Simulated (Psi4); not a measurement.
# MP2/def2-SVP (density fitting, density fitting for correlation, sweep point 2) run of GaF (SMILES [F][Ga])

Aim: the vertical ionisation energy of GaF at MP2/def2-SVP (density fitting, density fitting for correlation, sweep point 2), from 2 runs. 

The calculation is run with Psi4 1.11.

### Step 1. The molecule

GaF: 2 atoms, total charge 0, spin state singlet. As SMILES, `[F][Ga]`. Geometry: a GFN2-xTB relaxation, a rough one for these elements and not checked as a minimum.

Bond lengths: F1–Ga2 1.799 Å.

### Step 2. The energy at MP2/def2-SVP (density fitting, density fitting for correlation, sweep point 2)

input.inp reads:

```
memory 1600 mb

molecule geom {
  0 1
  F      0.000000     0.000000     0.000000
  Ga     0.000000     0.000000     1.799150
  units angstrom
  symmetry c1
}

set basis def2-SVP
set puream true
set scf_type df
set num_frozen_docc 10

energy('mp2')
```

On the command line:

```sh
$ psi4 -n 1 input.inp input.out
```

input.out:

```text
[...]
  Running in c1 symmetry.
[...]
  Nuclear repulsion =   82.061218784942895
[...]
  Multiplicity = 1
[...]
  Nalpha       = 20
  Nbeta        = 20
[...]
    Number of basis functions: 46
[...]
   @DF-RHF iter   1: -2021.30701150015761   -3.87721e+00   4.58082e-02 DIIS/ADIIS
[...]
   @DF-RHF iter  11: -2022.41097304875530   -2.27374e-12   2.76126e-09 DIIS
[...]
    Orbital Energies [Eh]
    ---------------------
    Doubly Occupied:
       1A   -378.795387     2A    -48.165059     3A    -42.504030
       4A    -42.504030     5A    -42.502237     6A    -26.204452
       7A     -6.407827     8A     -4.500473     9A     -4.500473
      10A     -4.495404    11A     -1.462061    12A     -1.211373
      13A     -1.211373    14A     -1.206845    15A     -1.206845
      16A     -1.201969    17A     -0.624186    18A     -0.569579
      19A     -0.569579    20A     -0.366240
[...]
  @DF-RHF Final Energy: -2022.41097304875530
   => Energetics <=
    Nuclear Repulsion Energy =             82.0612187849428949
    One-Electron Energy =               -2988.5255373417057854
    Two-Electron Energy =                 884.0533455080076237
    Total Energy =                      -2022.4109730487552952
[...]
 Multipole Moments:
 ------------------------------------------------------------------------------------
     Multipole            Electronic (a.u.)      Nuclear  (a.u.)        Total (a.u.)
 ------------------------------------------------------------------------------------
 L = 1.  Multiply by 2.5417464519 to convert [e a0] to [Debye]
 Dipole X            :          0.0000000            0.0000000            0.0000000
 Dipole Y            :         -0.0000000            0.0000000           -0.0000000
 Dipole Z            :          2.0964088           -1.2134090            0.8829999
 Magnitude           :                                                    0.8829999
[...]
```

It took 2.1 s on 1 thread of Intel Xeon Platinum 8259CL at 2.50GHz (Skylake/Cascade Lake), shared host; peak memory 0.2 GiB.

### Step 3. The doublet cation at the same level

calc.inp reads:

```
memory 1.6 GB

molecule mol {
  1 2
  F      0.000000     0.000000     0.000000
  Ga     0.000000     0.000000     1.799150
  symmetry c1
}

set {
  basis def2-SVP
  reference uhf
  puream true
  scf_type df
  num_frozen_docc 10
  maxiter 150
}

energy('mp2')
```

On the command line:

```sh
$ psi4 calc.inp calc.out -n 1
```

calc.out:

```text
[...]
  Running in c1 symmetry.
[...]
  Nuclear repulsion =   82.061218784942895
[...]
  Multiplicity = 2
[...]
  Nalpha       = 20
  Nbeta        = 19
[...]
    Number of basis functions: 46
[...]
   @DF-UHF iter   1: -2021.07536450889393   -3.64556e+00   4.48014e-02 DIIS/ADIIS
[...]
   @DF-UHF iter  14: -2022.06564137989017   -6.82121e-13   4.73947e-09 DIIS
[...]
   @S^2 Observed:                7.644081858E-01
[...]
    Orbital Energies [Eh]
    ---------------------
    Alpha Occupied:
       1A   -379.160642     2A    -48.526447     3A    -42.865424
       4A    -42.865424     5A    -42.863428     6A    -26.505758
       7A     -6.772712     8A     -4.864547     9A     -4.864547
      10A     -4.858668    11A     -1.757803    12A     -1.575213
      13A     -1.575213    14A     -1.568998    15A     -1.568998
      16A     -1.560183    17A     -0.924654    18A     -0.850531
      19A     -0.850531    20A     -0.724646
    Alpha Virtual:
      21A     -0.222841    22A     -0.222841    23A     -0.111683
      24A     -0.016803    25A      0.147469    26A      0.147469
[...]
  @DF-UHF Final Energy: -2022.06564137989017
   => Energetics <=
    Nuclear Repulsion Energy =             82.0612187849428949
    One-Electron Energy =               -2974.9861141511787537
    Two-Electron Energy =                 870.8592539863456068
    Total Energy =                      -2022.0656413798901667
  UHF NO Occupations:
  HONO-2 :   18  A 1.9998519
  HONO-1 :   19  A 1.9932355
[...]
 Multipole Moments:
 ------------------------------------------------------------------------------------
     Multipole            Electronic (a.u.)      Nuclear  (a.u.)        Total (a.u.)
 ------------------------------------------------------------------------------------
 L = 1.  Multiply by 2.5417464519 to convert [e a0] to [Debye]
 Dipole X            :         -0.0000000            0.0000000           -0.0000000
 Dipole Y            :          0.0000000            0.0000000            0.0000000
 Dipole Z            :          3.1198103           -1.2134090            1.9064013
 Magnitude           :                                                    1.9064013
[...]
```

Wall time 2.1 s (1 thread of Intel Xeon Platinum 8259CL at 2.50GHz (Skylake/Cascade Lake), shared host); peak memory 0.21 GiB.

### Step 4. Summary of results

At MP2/def2-SVP (density fitting, density fitting for correlation, sweep point 2), 10 core orbitals frozen:

| quantity | value |
| --- | --- |
| singlet GaF: total energy | -2022.79045 Eh |
| singlet GaF: HOMO energy (Hartree–Fock orbitals) | -9.97 eV |
| singlet GaF: LUMO energy (Hartree–Fock orbitals) | 1.24 eV |
| singlet GaF: HOMO–LUMO gap (Hartree–Fock orbitals) | 11.21 eV |
| singlet GaF: correlation energy (10 core orbitals frozen) | -379.5 mEh |
| doublet cation: total energy | -2022.42327 Eh |
| doublet cation: HOMO energy (Hartree–Fock orbitals) (highest over α and β) | -19.72 eV |
| doublet cation: LUMO energy (Hartree–Fock orbitals) (lowest over α and β) | -8.88 eV |
| doublet cation: correlation energy (10 core orbitals frozen) | -357.6 mEh |
| doublet cation: ⟨S²⟩ of the reference determinant | 0.764 |
| vertical ionisation energy (to the doublet cation) | 9.992 eV |

**Reading.** Removing an electron at fixed nuclei costs 9.99 eV (964 kJ/mol).
